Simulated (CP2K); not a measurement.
# AlSiNH6O (SMILES O[SiH2][NH][AlH2]) at GFN1-xTB

What is the energy change on altering one bond length of AlSiNH6O at GFN1-xTB? 

The results are computed with CP2K 2026.2.

2 further runs of the same task are left out: 1 that didn't finish, 1 set aside as unsound or not needed.

## Step 1: The molecule

AlSiNH6O has 10 atoms, charge 0, and is taken as a singlet. As SMILES, `O[SiH2][NH][AlH2]`. The shape is that of a PBE0-D4/def2-TZVP optimisation. This is one conformer, not always the lowest.

Bond lengths: O1–Si2 1.650 Å, Si2–N3 1.711 Å, N3–Al4 1.785 Å, O1–H5 0.958 Å, Si2–H6 1.486 Å, Si2–H7 1.491 Å, N3–H8 1.013 Å, Al4–H9 1.580 Å, Al4–H10 1.583 Å. Some angles: O1–Si2–N3 109.6°, Si2–N3–Al4 128.8°, O1–Si2–H6 111.3°, O1–Si2–H7 107.7°, N3–Si2–H6 106.5°, N3–Si2–H7 112.1°, Si2–O1–H5 117.1°, Si2–N3–H8 114.7°, Al4–N3–H8 116.5°, N3–Al4–H9 118.3°.

## Step 2: A single-point energy at GFN1-xTB

gas.inp reads:

```
&GLOBAL
  PROJECT gas
  RUN_TYPE ENERGY
  PRINT_LEVEL MEDIUM
&END GLOBAL

&FORCE_EVAL
  METHOD QS
  &DFT
    CHARGE 0
    MULTIPLICITY 1
    ! Quickstep
    &QS
      METHOD XTB
      EPS_DEFAULT 1.0E-10
      &XTB
        GFN_TYPE 1
        CHECK_ATOMIC_CHARGES F
      &END XTB
    &END QS
    &POISSON
      PERIODIC NONE
      POISSON_SOLVER ANALYTIC
    &END POISSON
    &SCF
      SCF_GUESS ATOMIC
      EPS_SCF 1.0E-07
      MAX_SCF 30
      &OT ON
        MINIMIZER DIIS
        PRECONDITIONER FULL_SINGLE_INVERSE
      &END OT
      &OUTER_SCF
        EPS_SCF 1.0E-07
        MAX_SCF 5
      &END OUTER_SCF
    &END SCF
    ! extra output
    &PRINT
      &MOMENTS
        PERIODIC F
        REFERENCE COM
        MAX_MOMENT 1
      &END MOMENTS
      &MO_CUBES
        NLUMO 1
        NHOMO -1
        WRITE_CUBE F
      &END MO_CUBES
      &HIRSHFELD OFF
      &END HIRSHFELD
    &END PRINT
  &END DFT
  ! structure
  &SUBSYS
    &CELL
      ABC [angstrom] 14.8 12.7 14.7
      PERIODIC NONE
    &END CELL
    &COORD
      UNIT bohr
      O     -3.4343883    -1.3110920    -1.9964957
      Si    -1.0896161     0.7065686    -1.6092908
      N      1.3101471    -0.7224423     0.0181414
      Al     2.3305992    -0.1791460     3.1866452
      H     -4.5349648    -1.0353809    -3.4073652
      H     -1.8901041     2.9173592    -0.0746442
      H     -0.2698529     1.5709293    -4.1634446
      H      2.1909485    -2.1312331    -0.9316350
      H      0.9607368     1.9475517     4.7719364
      H      4.5833417    -1.8598685     4.2116326
    &END COORD
    &TOPOLOGY
      &CENTER_COORDINATES
      &END CENTER_COORDINATES
    &END TOPOLOGY
  &END SUBSYS
&END FORCE_EVAL
```

The run is started by

```bash
$ OMP_NUM_THREADS=1 cp2k.psmp gas.inp > gas.out
```

What it wrote:

```text
CP2K| version string:                                       CP2K version 2026.2
[...]
 GLOBAL| Method name                                                        CP2K
[...]
 GLOBAL| Run type                                                         ENERGY
[...]
                             - Atoms:                                         10
[...]
                             - Spherical basis functions:                     38
[...]
 Number of electrons:                                                         24
[...]
     1 OT DIIS     0.80E-01    0.0     0.13845810       -14.2110165409 -1.42E+01
[...]
    25 OT DIIS     0.80E-01    0.0     0.00000006       -14.3912019156 -1.49E-13
  *** SCF run converged in    25 steps ***
[...]
 TB_DIPOLE| Moment [Debye]         -0.10494028       0.21590568      -1.15892751
 TB_DIPOLE| Derivative [a.u.]       0.00000000       0.00000000       0.00000000
[...]
 ENERGY| Total FORCE_EVAL ( QS ) energy [hartree]            -14.391201915590374
[...]
```

Run time: 0.43 s. Hardware: 1 thread of Arm Neoverse V2, shared host.

## Step 3: The distorted shape

calc.inp reads:

```
&FORCE_EVAL
    METHOD QS
    &DFT
        CHARGE 0
        MULTIPLICITY 1
        &QS
            METHOD XTB
            EPS_DEFAULT 1.0E-10
            &XTB
                GFN_TYPE 1
                CHECK_ATOMIC_CHARGES F
            &END XTB
        &END QS
        &POISSON
            PERIODIC NONE
            POISSON_SOLVER ANALYTIC
        &END POISSON
        &SCF
            SCF_GUESS ATOMIC
            EPS_SCF 1.0E-07
            MAX_SCF 30
            &OT ON
                MINIMIZER DIIS
                PRECONDITIONER FULL_SINGLE_INVERSE
            &END OT
            &OUTER_SCF
                EPS_SCF 1.0E-07
                MAX_SCF 5
            &END OUTER_SCF
        &END SCF
        &PRINT
            &MOMENTS
                PERIODIC F
                REFERENCE COM
                MAX_MOMENT 1
            &END MOMENTS
            &MO_CUBES
                NLUMO 1
                NHOMO -1
                WRITE_CUBE F
            &END MO_CUBES
            &HIRSHFELD OFF
            &END HIRSHFELD
        &END PRINT
    &END DFT
    &SUBSYS
        &CELL
            ABC [angstrom] 14.8 12.9 14.7
            PERIODIC NONE
        &END CELL
        &COORD
            UNIT bohr
            O     -3.6986702    -0.8883867    -1.7115174
            Si    -1.3538981     1.1292739    -1.3243125
            N      1.0458651    -0.2997370     0.3031196
            Al     2.0663173     0.2435592     3.4716234
            H     -4.7992467    -0.6126757    -3.1223869
            H     -2.1543860     3.3400645     0.2103341
            H     -0.5341349     1.9936346    -3.8784663
            H      2.1909485    -2.1312331    -0.9316350
            H      0.6964548     2.3702570     5.0569147
            H      4.3190598    -1.4371632     4.4966109
        &END COORD
        &TOPOLOGY
            &CENTER_COORDINATES
            &END CENTER_COORDINATES
        &END TOPOLOGY
    &END SUBSYS
&END FORCE_EVAL

&GLOBAL
    PROJECT_NAME calc
    RUN_TYPE ENERGY
    PRINT_LEVEL MEDIUM
&END GLOBAL
```

The run is started by

```bash
$ OMP_NUM_THREADS=1 cp2k.psmp -i calc.inp > calc.out 2>&1
```

What it wrote:

```text
CP2K| version string:                                       CP2K version 2026.2
[...]
 GLOBAL| Method name                                                        CP2K
[...]
 GLOBAL| Run type                                                         ENERGY
[...]
                             - Atoms:                                         10
[...]
                             - Spherical basis functions:                     38
[...]
 Number of electrons:                                                         24
[...]
     1 OT DIIS     0.80E-01    0.0     0.13518374       -14.1668276451 -1.42E+01
[...]
    20 OT DIIS     0.80E-01    0.0     0.00000007       -14.3582333084 -3.73E-13
  *** SCF run converged in    20 steps ***
[...]
 TB_DIPOLE| Moment [Debye]         -0.13129002       0.20967251      -1.23239028
 TB_DIPOLE| Derivative [a.u.]       0.00000000       0.00000000       0.00000000
[...]
 ENERGY| Total FORCE_EVAL ( QS ) energy [hartree]            -14.358233308388137
[...]
```

It took 0.36 s on 1 thread of Arm Neoverse V2, shared host.

## Step 4: Results

Level: GFN1-xTB.

| quantity | value |
| --- | --- |
| first shape: total energy | -14.39120 Eh |
| first shape: dipole moment (from atomic charges alone) | 1.18 D |
| first shape: HOMO energy | -10.81 eV |
| first shape: dispersion energy | -7.74 kJ/mol |
| distorted shape: total energy | -14.35823 Eh |
| distorted shape: dipole moment (from atomic charges alone) | 1.26 D |
| distorted shape: HOMO energy | -10.86 eV |
| distorted shape: dispersion energy | -7.84 kJ/mol |
| energy change with the N3–H8 bond stretched from 1.013 to 1.317 Å | 0.897 eV |

With the N3–H8 bond stretched from 1.013 to 1.317 Å the energy rises by 0.90 eV (20.7 kcal/mol). The first shape isn't relaxed at this level, so the change isn't measured from a minimum. The dipole (first shape) comes from point charges on the atoms alone, without atomic dipoles, so it is partial. The dipole (distorted shape) comes from point charges on the atoms alone, without atomic dipoles, so it is partial.
